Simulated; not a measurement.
# HfSn3O8: further runs on a relaxed guess, part 2 of 3

This session takes a relaxed cell of HfSn3O8 and sets out to compute bands, density of states and charges, tighten the relaxation and compute its phonons.

DFT PBE, scalar-relativistic, plane waves, PAW.

## (4) Tight relaxation for the response runs, on the response runs' mesh and smearing

File input.yaml:

```yaml
crystal:
  lattice:
    - [5.6632234, -2.0106792, 0.0]
    - [5.6632234, 2.0106792, 0.0]
    - [-2.8742927, 0.0, 7.5144981]
  atoms:
    - { symbol: Hf, position: [0.120128, 0.120128, 0.061508] }
    - { symbol: Sn, position: [0.376281, 0.376281, 0.438281] }
    - { symbol: Sn, position: [0.370278, 0.370278, 0.937589] }
    - { symbol: Sn, position: [0.126601, 0.126601, 0.562513] }
    - { symbol: O, position: [0.569592, 0.569592, 0.036148] }
    - { symbol: O, position: [0.174867, 0.174867, 0.33616] }
    - { symbol: O, position: [0.171243, 0.171243, 0.837927] }
    - { symbol: O, position: [0.57691, 0.57691, 0.537598] }
    - { symbol: O, position: [0.325777, 0.325777, 0.663246] }
    - { symbol: O, position: [0.918395, 0.918395, 0.961934] }
    - { symbol: O, position: [0.926082, 0.926082, 0.463539] }
    - { symbol: O, position: [0.323092, 0.323092, 0.163558] }
basis:
  ecutwfc: 420
kpoints:
  mp_grid: { grid: [8, 8, 4] }
hamiltonian:
  xc: pbe
scf:
  occupations: { method: fixed }
output:
  forces: true
  stress: true
  eigenvalues: true
relax:
  adjacent_minimum: "off"
  f_tol: 0.001
  max_steps: 60
  cell: { stress_tol: 0.01 }
```

The run is started by

```
$ dft run input.yaml --threads 4 --pin off --max-ram 8192MiB --backend cpu --events-out ev --progress --plain --runs-dir out
```

Output:

```text
Warning: RAYON_NUM_THREADS=4 ignored (pool sized by the plan → 4); use --threads N
Engine: dft, x86_64-unknown-linux-gnu
Pseudopotentials: kind: paw
Pseudopotential: Hf, paw, valence charge 26, recommended cutoff 420 eV (normal), Hf.paw
Pseudopotential: Sn, paw, valence charge 14, recommended cutoff 420 eV (normal), Sn.paw
Pseudopotential: O, paw, valence charge 6, recommended cutoff 420 eV (normal), O.paw
Functional definition: PBE
  parameter kappa = 0.804
  parameter beta = 0.06672455060314922
  exchange = pbe_x(kappa = kappa, mu = beta*pi^2/3)
  correlation = pbe_c(beta = beta)
Crystal: 12 atoms, lattice volume = 171.134 Å³
Basis set: ecut = 420 eV, 3333 PW (Γ), exchange–correlation on 90×90×108 points (8 copies of the dense FFT grid, shifted against one another)
Bands: 70, of which v1, the nominal top of the filled ones, is band 58 counted from 1 (57 counted from 0)
Symmetry: 2 space group operations
Space group: Cm (ITA 8), of the structure as read, at distance tolerance 5.6e-5 Å
k-points: 78 of 256 (time reversal used)
Non-local potential: Hf, projectors of the file, l = 0: 3, l = 1: 2, l = 2: 2, l = 3: 3
Non-local potential: Sn, projectors of the file, l = 0: 2, l = 1: 2, l = 2: 2, l = 3: 2
Non-local potential: O, projectors of the file, l = 0: 2, l = 1: 2, l = 2: 1
PAW form: soft (Blöchl's): semilocal exchange-correlation on the pseudo side does not see the compensation charge
PAW one-centre angular grid: Hf, 590 points (default); XC on 64 Gauss nodes
PAW one-centre angular grid: Sn, 590 points (default); XC on 64 Gauss nodes
PAW one-centre angular grid: O, 110 points (default); XC on 64 Gauss nodes
Initial density: superposition of atomic densities (neutral atoms: chi_scale 0, normalization atom), corrected by the library's trained network
Initial wavefunctions: pseudopotential atomic-orbital guess
Functional: x = pbe(κ = 0.804, μ = 0.2195149727645171), c = pbe(β = 0.06672455060314922)
SCF iter   1: F=—  HF=-38338.034781 eV  |F-HF|=—  |Δ(HF+E_count)|=         —  Δρ=2.39e-3  dr2=8.98e-3  ethr=1.77e-3  ⟨swp⟩=4.6  Hψ=18447  notcnv=0  defer=780
preconditioner: auto → Resta (q_TF=auto, 2.557 Å⁻¹)  ε∞=3.7  [insulator: Δε(μ)=2.110 eV  Ē_g=18.312 eV  n_scr=56 (ndim 8)  ℏωp=30.3 eV  f_vac=0.166  ε∞_Penn≈3.7]
SCF iter   2: F=—  HF=-38338.039389 eV  |F-HF|=—  |Δ(HF+E_count)|=   4.61e-3  Δρ=1.31e-3  dr2=1.96e-3  ethr=7.74e-6  ⟨swp⟩=2.2  Hψ=10925  notcnv=0  defer=780
SCF iter   3: F=—  HF=-38338.040211 eV  |F-HF|=—  |Δ(HF+E_count)|=   8.22e-4  Δρ=6.40e-4  dr2=7.42e-4  ethr=1.69e-6  ⟨swp⟩=2.0  Hψ=8142  notcnv=0  defer=780
SCF iter   4: F=—  HF=-38338.040274 eV  |F-HF|=—  |Δ(HF+E_count)|=   6.30e-5  Δρ=1.40e-4  dr2=3.73e-5  ethr=6.40e-7  ⟨swp⟩=2.0  Hψ=6847  notcnv=0  defer=776
SCF iter   5: F=—  HF=-38338.040395 eV  |F-HF|=—  |Δ(HF+E_count)|=   1.20e-4  Δρ=7.76e-5  dr2=1.01e-5  ethr=3.22e-8  ⟨swp⟩=2.0  Hψ=9484  notcnv=0  defer=523
SCF iter   6: F=—  HF=-38338.040399 eV  |F-HF|=—  |Δ(HF+E_count)|=   3.87e-6  Δρ=3.99e-5  dr2=2.58e-6  ethr=8.67e-9  ⟨swp⟩=2.0  Hψ=9406  notcnv=0  defer=527
SCF iter   7: F=—  HF=-38338.040399 eV  |F-HF|=—  |Δ(HF+E_count)|=   2.02e-7  Δρ=1.24e-5  dr2=3.26e-7  ethr=2.22e-9  ⟨swp⟩=2.0  Hψ=7798  notcnv=0  defer=532
SCF iter   8: F=—  HF=-38338.040399 eV  |F-HF|=—  |Δ(HF+E_count)|=   3.40e-7  Δρ=7.47e-6  dr2=1.01e-7  ethr=8.62e-11  ⟨swp⟩=13.4  Hψ=28123  notcnv=0
SCF iter   9: F=-38338.040399 eV  HF=-38338.040399 eV  |F-HF|=1.59e-8  |Δ(HF+E_count)|=   3.97e-8  Δρ=4.42e-6  dr2=2.84e-8  ethr=8.62e-11  ⟨swp⟩=5.0  Hψ=18856  notcnv=0
SCF 1 converged in 9 iterations: F = -38338.040399 eV  dr2 = 2.84e-8
relax step   1: F+E_penalty+E_count = -38338.04039911 eV  Δ(F+E_penalty+E_count) = +0.000e0 eV  max|allowed force component| = 5.717e-3 eV/Å  Δτ_max = 0.0000 Å  P = +0.002 GPa  Ω = 171.134 Å³  (9 SCF iters, dr2 threshold 1.00e-7 eV, accepted)
Crystal: 12 atoms, lattice volume = 171.132 Å³
Basis set: ecut = 420 eV, 3331 PW (Γ), exchange–correlation on 90×90×108 points (8 copies of the dense FFT grid, shifted against one another)
Initial density: handed on by an earlier stage of this run
Initial wavefunctions: those handed on with the density
iter 1 solved again at ethr=1.75e-8 eV; its pass at ethr=3.10e-3 eV (dr2=2.03e-5 eV) is discarded
SCF iter   1: F=—  HF=-38338.040355 eV  |F-HF|=—  |Δ(HF+E_count)|=         —  Δρ=1.59e-4  dr2=2.09e-5  ethr=1.75e-8  ⟨swp⟩=2.8  Hψ=22152  notcnv=0  defer=504
preconditioner: auto → Resta (q_TF=auto, 2.557 Å⁻¹)  ε∞=3.7  [insulator: Δε(μ)=2.102 eV  Ē_g=18.303 eV  n_scr=56 (ndim 8)  ℏωp=30.3 eV  f_vac=0.167  ε∞_Penn≈3.7]
SCF iter   2: F=—  HF=-38338.040259 eV  |F-HF|=—  |Δ(HF+E_count)|=   9.54e-5  Δρ=7.57e-5  dr2=4.30e-6  ethr=1.75e-8  ⟨swp⟩=2.1  Hψ=8753  notcnv=0  defer=504
SCF iter   3: F=—  HF=-38338.040445 eV  |F-HF|=—  |Δ(HF+E_count)|=   1.86e-4  Δρ=2.76e-5  dr2=1.08e-6  ethr=3.70e-9  ⟨swp⟩=2.0  Hψ=9372  notcnv=0  defer=504
SCF iter   4: F=—  HF=-38338.040445 eV  |F-HF|=—  |Δ(HF+E_count)|=   6.10e-8  Δρ=9.33e-6  dr2=1.48e-7  ethr=9.29e-10  ⟨swp⟩=2.0  Hψ=7784  notcnv=0  defer=504
SCF iter   5: F=—  HF=-38338.040445 eV  |F-HF|=—  |Δ(HF+E_count)|=   2.57e-8  Δρ=2.33e-6  dr2=1.02e-8  ethr=1.28e-10  ⟨swp⟩=2.0  Hψ=6698  notcnv=0  defer=504
SCF iter   6: F=—  HF=-38338.040445 eV  |F-HF|=—  |Δ(HF+E_count)|=   8.95e-9  Δρ=1.73e-6  dr2=4.39e-9  ethr=3.40e-12  ⟨swp⟩=11.1  Hψ=29976  notcnv=0
SCF iter   7: F=-38338.040445 eV  HF=-38338.040445 eV  |F-HF|=1.16e-10  |Δ(HF+E_count)|=  1.53e-10  Δρ=4.10e-7  dr2=2.39e-10  ethr=3.40e-12  ⟨swp⟩=5.0  Hψ=17788  notcnv=0
SCF 2 converged in 7 iterations: F = -38338.040445 eV  dr2 = 2.39e-10
relax step   2: F+E_penalty+E_count = -38338.04044491 eV  Δ(F+E_penalty+E_count) = -4.579e-5 eV  max|allowed force component| = 4.673e-3 eV/Å  Δτ_max = 0.0013 Å  P = +0.001 GPa  Ω = 171.132 Å³  energy of the carried Pulay correction = +1.134e-5 eV  (7 SCF iters, dr2 threshold 3.95e-9 eV, accepted)
Crystal: 12 atoms, lattice volume = 171.130 Å³
iter 1 solved again at ethr=1.22e-7 eV; its pass at ethr=3.10e-3 eV (dr2=1.41e-4 eV) is discarded
SCF iter   1: F=—  HF=-38338.040423 eV  |F-HF|=—  |Δ(HF+E_count)|=         —  Δρ=4.07e-4  dr2=1.41e-4  ethr=1.22e-7  ⟨swp⟩=2.0  Hψ=19676  notcnv=0  defer=702
preconditioner: auto → Resta (q_TF=auto, 2.557 Å⁻¹)  ε∞=3.7  [insulator: Δε(μ)=2.101 eV  Ē_g=18.303 eV  n_scr=56 (ndim 8)  ℏωp=30.3 eV  f_vac=0.167  ε∞_Penn≈3.7]
SCF iter   2: F=—  HF=-38338.040398 eV  |F-HF|=—  |Δ(HF+E_count)|=   2.49e-5  Δρ=1.90e-4  dr2=2.48e-5  ethr=1.21e-7  ⟨swp⟩=2.2  Hψ=9059  notcnv=0  defer=651
SCF iter   3: F=—  HF=-38338.040298 eV  |F-HF|=—  |Δ(HF+E_count)|=   1.00e-4  Δρ=7.10e-5  dr2=6.55e-6  ethr=2.14e-8  ⟨swp⟩=2.0  Hψ=9377  notcnv=0  defer=504
SCF iter   4: F=—  HF=-38338.040487 eV  |F-HF|=—  |Δ(HF+E_count)|=   1.89e-4  Δρ=2.23e-5  dr2=7.78e-7  ethr=5.64e-9  ⟨swp⟩=2.0  Hψ=7665  notcnv=0  defer=504
SCF iter   5: F=—  HF=-38338.040487 eV  |F-HF|=—  |Δ(HF+E_count)|=   1.30e-7  Δρ=5.37e-6  dr2=5.44e-8  ethr=6.70e-10  ⟨swp⟩=2.0  Hψ=6823  notcnv=0  defer=504
SCF iter   6: F=—  HF=-38338.040487 eV  |F-HF|=—  |Δ(HF+E_count)|=   3.70e-8  Δρ=4.59e-6  dr2=3.03e-8  ethr=4.69e-11  ⟨swp⟩=2.1  Hψ=8676  notcnv=0  defer=504
SCF iter   7: F=-38338.040487 eV  HF=-38338.040487 eV  |F-HF|=1.08e-9  |Δ(HF+E_count)|=   1.88e-9  Δρ=9.34e-7  dr2=1.20e-9  ethr=1.18e-12  ⟨swp⟩=10.8  Hψ=33964  notcnv=0
SCF 3 converged in 7 iterations: F = -38338.040487 eV  dr2 = 1.20e-9
relax step   3: F+E_penalty+E_count = -38338.04048675 eV  Δ(F+E_penalty+E_count) = -4.184e-5 eV  max|allowed force component| = 2.524e-3 eV/Å  Δτ_max = 0.0027 Å  P = -0.001 GPa  Ω = 171.130 Å³  energy of the carried Pulay correction = +1.733e-5 eV  (7 SCF iters, dr2 threshold 1.36e-9 eV, accepted)
[... 10 lines left out ...]
relax step   4: F+E_penalty+E_count = -38338.04046113 eV  Δ(F+E_penalty+E_count) = +2.562e-5 eV  max|allowed force component| = 2.267e-3 eV/Å  Δτ_max = 0.0012 Å  P = -0.002 GPa  Ω = 171.137 Å³  energy of the carried Pulay correction = -1.167e-5 eV  (7 SCF iters, dr2 threshold 3.98e-10 eV, accepted)
[... 8 lines left out ...]
relax step   5: F+E_penalty+E_count = -38338.04047211 eV  Δ(F+E_penalty+E_count) = -1.098e-5 eV  max|allowed force component| = 7.536e-4 eV/Å  Δτ_max = 0.0002 Å  P = -0.000 GPa  Ω = 171.134 Å³  energy of the carried Pulay correction = -1.294e-6 eV  (6 SCF iters, dr2 threshold 3.21e-10 eV, accepted)
Initial wavefunctions: pseudopotential atomic-orbital guess (no wavefunctions were taken with the density)
iter 1 solved again at ethr=7.51e-8 eV; its pass at ethr=3.10e-3 eV (dr2=8.71e-5 eV) is discarded
SCF iter   1: F=—  HF=-38338.040464 eV  |F-HF|=—  |Δ(HF+E_count)|=         —  Δρ=1.04e-5  dr2=2.35e-8  ethr=7.51e-8  ⟨swp⟩=3.8  Hψ=33374  notcnv=0  defer=780
preconditioner: auto → Resta (q_TF=auto, 2.557 Å⁻¹)  ε∞=3.7  [insulator: Δε(μ)=2.102 eV  Ē_g=18.306 eV  n_scr=56 (ndim 8)  ℏωp=30.3 eV  f_vac=0.167  ε∞_Penn≈3.7]
SCF iter   2: F=—  HF=-38338.040562 eV  |F-HF|=—  |Δ(HF+E_count)|=   9.79e-5  Δρ=5.70e-6  dr2=9.50e-9  ethr=2.02e-11  ⟨swp⟩=4.0  Hψ=14625  notcnv=0  defer=757
SCF iter   3: F=—  HF=-38338.040562 eV  |F-HF|=—  |Δ(HF+E_count)|=   3.84e-7  Δρ=3.10e-6  dr2=1.89e-9  ethr=8.19e-12  ⟨swp⟩=2.0  Hψ=6749  notcnv=0  defer=757
SCF iter   4: F=—  HF=-38338.040562 eV  |F-HF|=—  |Δ(HF+E_count)|=   1.60e-7  Δρ=9.08e-7  dr2=3.47e-10  ethr=1.63e-12  ⟨swp⟩=2.0  Hψ=7998  notcnv=0  defer=757
SCF iter   5: F=—  HF=-38338.040562 eV  |F-HF|=—  |Δ(HF+E_count)|=   1.08e-8  Δρ=1.26e-7  dr2=1.96e-11  ethr=1.00e-12  ⟨swp⟩=2.0  Hψ=6324  notcnv=0  defer=757
SCF iter   6: F=-38338.040562 eV  HF=-38338.040562 eV  |F-HF|=1.46e-11  |Δ(HF+E_count)|=    0.00e0  Δρ=5.03e-8  dr2=2.59e-12  ethr=1.00e-12  ⟨swp⟩=14.4  Hψ=33147  notcnv=0
SCF 6 converged in 6 iterations: F = -38338.040562 eV  dr2 = 2.59e-12
relax step   6: F+E_penalty+E_count = -38338.04056222 eV  Δ(F+E_penalty+E_count) = -9.011e-5 eV  max|allowed force component| = 8.058e-4 eV/Å  Δτ_max = 0.0000 Å  P = -0.000 GPa  Ω = 171.134 Å³  stress off target by 6.32e-3 GPa  SCF on the basis re-selected at this cell (its energy is not comparable with the rows above)  (6 SCF iters)
basis re-selected at this cell: Δ(F+E_penalty+E_count) = -9.011e-5 eV, ΔP = +0.000 GPa vs the last step (what re-selecting the basis moved, of the pressure what is left beyond the Pulay correction that the steps carried, after the strain that the cell walked since its last selection, with what the two solves' SCF thresholds leave and, on support functions, any second-order correction that the steps lacked; it is no measure of the basis error at this ecutwfc). This SCF's stress stands 6.32e-3 GPa from its target on what of the cell is left free (relax.cell.stress_tol is 1.00e-2 GPa) and its largest allowed force component is 8.06e-4 eV/Å (relax.f_tol is 1.00e-3 eV/Å): within both
SCF converged after 6 iterations
Free energy (F): -38338.040562 eV
Harris-Foulkes:  -38338.040562 eV  (|F-HF|=1.46e-11)
Internal energy: -38338.040562 eV  (E = F + TS)
E sigma→0 (E₀):  -38338.040562 eV
Fermi energy:    7.265827 eV
--- Per-component energies (eV) ---
  E_band       = -546.804377
  E_kinetic    = 2386.563991
  E_local      = -13443.383608  (includes V_loc(G=0)·N_el)
  E_nonlocal   = -946.143770
  E_hartree    = 6366.074977
  E_xc         = -2026.427970
  E_vxc        = -1295.364699  (∫ρ·V_xc dr)
  E_paw        = -20635.883954  (= ΣΔE_a)
  E_vpaw       = 19.354162  (= ΣTr[D̂ρ^β])
  E_aug_tail   = 0.019554  (compensation charges beyond the density's cutoff)
  E_ewald      = -10038.859783
  E_smearing   = -0.000000  (= −TS)
  E_closure    = 0.000000  (closes the sum)
  Σ components = -38338.040562   (vs F -38338.040562, Δ=0.00e0)
--- Forces (eV/Å), atoms counted from 1 ---
  atom   1  Hf    -0.00003159     0.00000000     0.00019298
  atom   2  Sn    -0.00011914     0.00000000    -0.00013188
  atom   3  Sn    -0.00012059     0.00000000     0.00080580
  atom   4  Sn     0.00007480     0.00000000    -0.00044693
  atom   5  O      0.00014385     0.00000000     0.00008066
  atom   6  O     -0.00013201     0.00000000     0.00044274
  atom   7  O      0.00008666     0.00000000     0.00000403
  atom   8  O     -0.00000231     0.00000000    -0.00016950
  atom   9  O      0.00026321     0.00000000    -0.00023892
  atom  10  O      0.00008909     0.00000000    -0.00009979
  atom  11  O     -0.00008639     0.00000000    -0.00001766
  atom  12  O     -0.00016618     0.00000000    -0.00042205
  max |Σ_I F_I| component: 5.85e-7 eV/Å
--- Stress (GPa, compression-positive) ---
       -0.003951       0.000000       0.004735
        0.000000      -0.000307       0.000000
        0.004735       0.000000       0.004138
  P = ⅓ Tr σ = -0.0000 GPa (-0.000 kbar)
--- Band table (eV; the first three rows and the last of 78) ---
  k-point 0: bands = ["-52.6731", "-21.4926", "-21.4841", "-21.3994", "-13.0642", "-12.9891", "-12.8947", "-12.7631", "-12.5783", "-12.4979", "-12.4113", "-12.3596", "-12.3540", "-12.2856", "-12.2697", "-12.2540", "-12.2297", "-12.2193", "-12.1463", "-10.6761", "-9.6530", "-9.0928", "-8.9126", "-8.6869", "-8.1116", "-7.6940", "-7.5846", "-2.5418", "-2.5334", "-2.5326", "-2.5281", "-2.5230", "-2.5227", "-2.4940", "1.1532", "1.9450", "2.7433", "2.8725", "3.0970", "3.3180", "3.8933", "4.1063", "4.3717", "4.4638", "4.8508", "5.2719", "5.9044", "5.9060", "6.1312", "6.2112", "6.3976", "6.5406", "6.5913", "6.6837", "6.8394", "6.8528", "6.9920", "6.9984", "9.3674", "11.9696", "12.7240", "12.9922", "13.8540", "14.1447", "14.9627", "15.5696", "15.8455", "16.4865", "16.7997", "17.0700"]
  k-point 1: bands = ["-52.6731", "-21.4927", "-21.4841", "-21.3994", "-13.0646", "-12.9792", "-12.8685", "-12.7698", "-12.6157", "-12.4831", "-12.4113", "-12.3613", "-12.3547", "-12.2856", "-12.2698", "-12.2539", "-12.2359", "-12.2193", "-12.1465", "-10.5882", "-9.8676", "-9.1593", "-8.8462", "-8.5247", "-8.0404", "-7.7827", "-7.5912", "-2.5418", "-2.5326", "-2.5325", "-2.5280", "-2.5230", "-2.5230", "-2.4943", "1.1042", "2.0404", "2.5188", "2.7351", "3.1126", "3.6555", "4.0547", "4.1474", "4.3529", "4.4101", "4.8090", "5.2898", "5.8702", "5.9044", "6.1925", "6.2487", "6.2823", "6.3878", "6.5429", "6.7046", "6.7586", "6.8548", "6.9555", "6.9772", "9.8303", "11.7002", "12.4710", "12.9842", "14.0237", "14.1469", "15.1216", "15.6393", "15.9515", "16.4954", "16.7611", "17.1287"]
  k-point 2: bands = ["-52.6731", "-21.4927", "-21.4842", "-21.3994", "-13.0647", "-12.9702", "-12.8233", "-12.7888", "-12.6544", "-12.4730", "-12.4113", "-12.3630", "-12.3555", "-12.2855", "-12.2698", "-12.2538", "-12.2419", "-12.2193", "-12.1467", "-10.4343", "-10.1173", "-9.2035", "-8.8202", "-8.3394", "-7.9540", "-7.9070", "-7.6133", "-2.5418", "-2.5326", "-2.5315", "-2.5278", "-2.5234", "-2.5229", "-2.4946", "1.0876", "1.8639", "2.7273", "2.7812", "3.1282", "3.4840", "3.9416", "4.3341", "4.3463", "4.4497", "5.0635", "5.4241", "5.6674", "5.9029", "5.9213", "6.2788", "6.3285", "6.3318", "6.4508", "6.7355", "6.7437", "6.8885", "6.9047", "6.9347", "10.4316", "11.2981", "12.2132", "12.9763", "14.1490", "14.2028", "15.0834", "15.7666", "16.2039", "16.6367", "16.7229", "17.2094"]
  k-point 77: bands = ["-52.6731", "-21.4942", "-21.4843", "-21.3994", "-13.1447", "-13.0483", "-12.8384", "-12.7213", "-12.5697", "-12.4279", "-12.4264", "-12.4011", "-12.3022", "-12.2821", "-12.2617", "-12.2514", "-12.2471", "-12.2202", "-12.1468", "-10.0793", "-9.9662", "-9.4749", "-9.3626", "-8.3443", "-7.9880", "-7.8415", "-7.4298", "-2.5418", "-2.5332", "-2.5326", "-2.5271", "-2.5248", "-2.5233", "-2.5000", "1.6518", "1.9161", "2.5062", "2.5634", "3.2000", "3.4980", "3.8299", "4.3674", "4.5459", "4.6779", "4.8206", "5.0514", "5.6586", "5.7209", "5.9010", "6.1068", "6.4056", "6.4708", "6.5557", "6.6736", "6.7425", "6.8782", "6.9760", "6.9922", "10.8526", "11.6673", "12.2493", "12.9610", "13.9603", "14.1451", "14.2255", "14.9799", "15.5277", "16.0281", "16.9425", "17.4684"]
--- Relaxed structure (5 steps of the walk, 5 accepted, 1 SCFs on fresh bases) ---
  F+E_penalty+E_count = -38338.04056222 eV   max|allowed force component| = 8.058e-4 eV/Å   (the final SCF, on the basis selected at the relaxed cell)
  cell:  # Å, volume = 171.1343 Å³
    - [5.659198159142951, -2.0109908431689325, 0.0025575491126833792]
    - [5.659198159142951, 2.0109908431689325, 0.00255754911268338]
    - [-2.8688561462594087, 6.429731418958647e-19, 7.517393793602252]
  atoms:
    - { symbol: Hf, position: [0.12012261602800861, 0.12012261602800861, 0.06180219325772306] }
    - { symbol: Sn, position: [0.376283306440344, 0.376283306440344, 0.43798669179169114] }
    - { symbol: Sn, position: [0.3702811858154106, 0.3702811858154106, 0.937296396182353] }
    - { symbol: Sn, position: [0.12659107521551888, 0.12659107521551888, 0.5627759871250432] }
    - { symbol: O, position: [0.5696134210615528, 0.5696134210615528, 0.03673158681000941] }
    - { symbol: O, position: [0.1748541464548982, 0.1748541464548982, 0.336303722342826] }
    - { symbol: O, position: [0.17120851310796015, 0.17120851310796015, 0.8380734213393438] }
    - { symbol: O, position: [0.5769339348051463, 0.5769339348051463, 0.5381488677179674] }
    - { symbol: O, position: [0.3257960008561843, 0.3257960008561843, 0.6631056778331235] }
    - { symbol: O, position: [0.9183694575839089, 0.9183694575839089, 0.9614040336788225] }
    - { symbol: O, position: [0.9260586075926867, 0.9260586075926867, 0.46296157290513884] }
    - { symbol: O, position: [0.32313373503837967, 0.32313373503837967, 0.16341084901595745] }
```

Run time: 97 s. Hardware: 4 threads of Intel Xeon 6975P-C (Granite Rapids), shared host; peak memory 1.1 GiB.

Step by step:

| step | E - E(step 1) (eV/cell) | largest force component (eV/Å) | pressure (GPa) | volume (Å³) |
| --- | --- | --- | --- | --- |
| 1 | 0.0000 | 0.0057 | 0.00 | 171.13 |
| 2 | 0.0000 | 0.0047 | 0.00 | 171.13 |
| 3 | -0.0001 | 0.0025 | 0.00 | 171.13 |
| 4 | -0.0001 | 0.0023 | 0.00 | 171.14 |
| 5 | -0.0001 | 0.0008 | 0.00 | 171.13 |
| 6 | -0.0002 | 0.0008 | 0.00 | 171.13 |

Step 1 is the start. Step 6 repeats the geometry before it on a plane-wave basis chosen anew for that cell, so its energy need not be comparable with the rows above.

Lengths and angles in the start's conventional setting:

|  | before | after | change |
| --- | --- | --- | --- |
| a (Å) | 11.326 | 11.318 | -0.1 % |
| b (Å) | 4.021 | 4.022 | 0.0 % |
| c (Å) | 8.045 | 8.046 | 0.0 % |
| β (°) | 110.93 | 110.86 | -0.1 % |
| volume (Å³/atom) | 14.26 | 14.26 | 0.0 % |
| shortest distance (Å) | 2.070 | 2.070 | 0.0 % |
| space group (0.01 Å) | Cm | Cm | same |

The run keeps the 2 symmetry operations of the start, so it could not have lowered the symmetry.

(Part 2 of 3 ends here.)
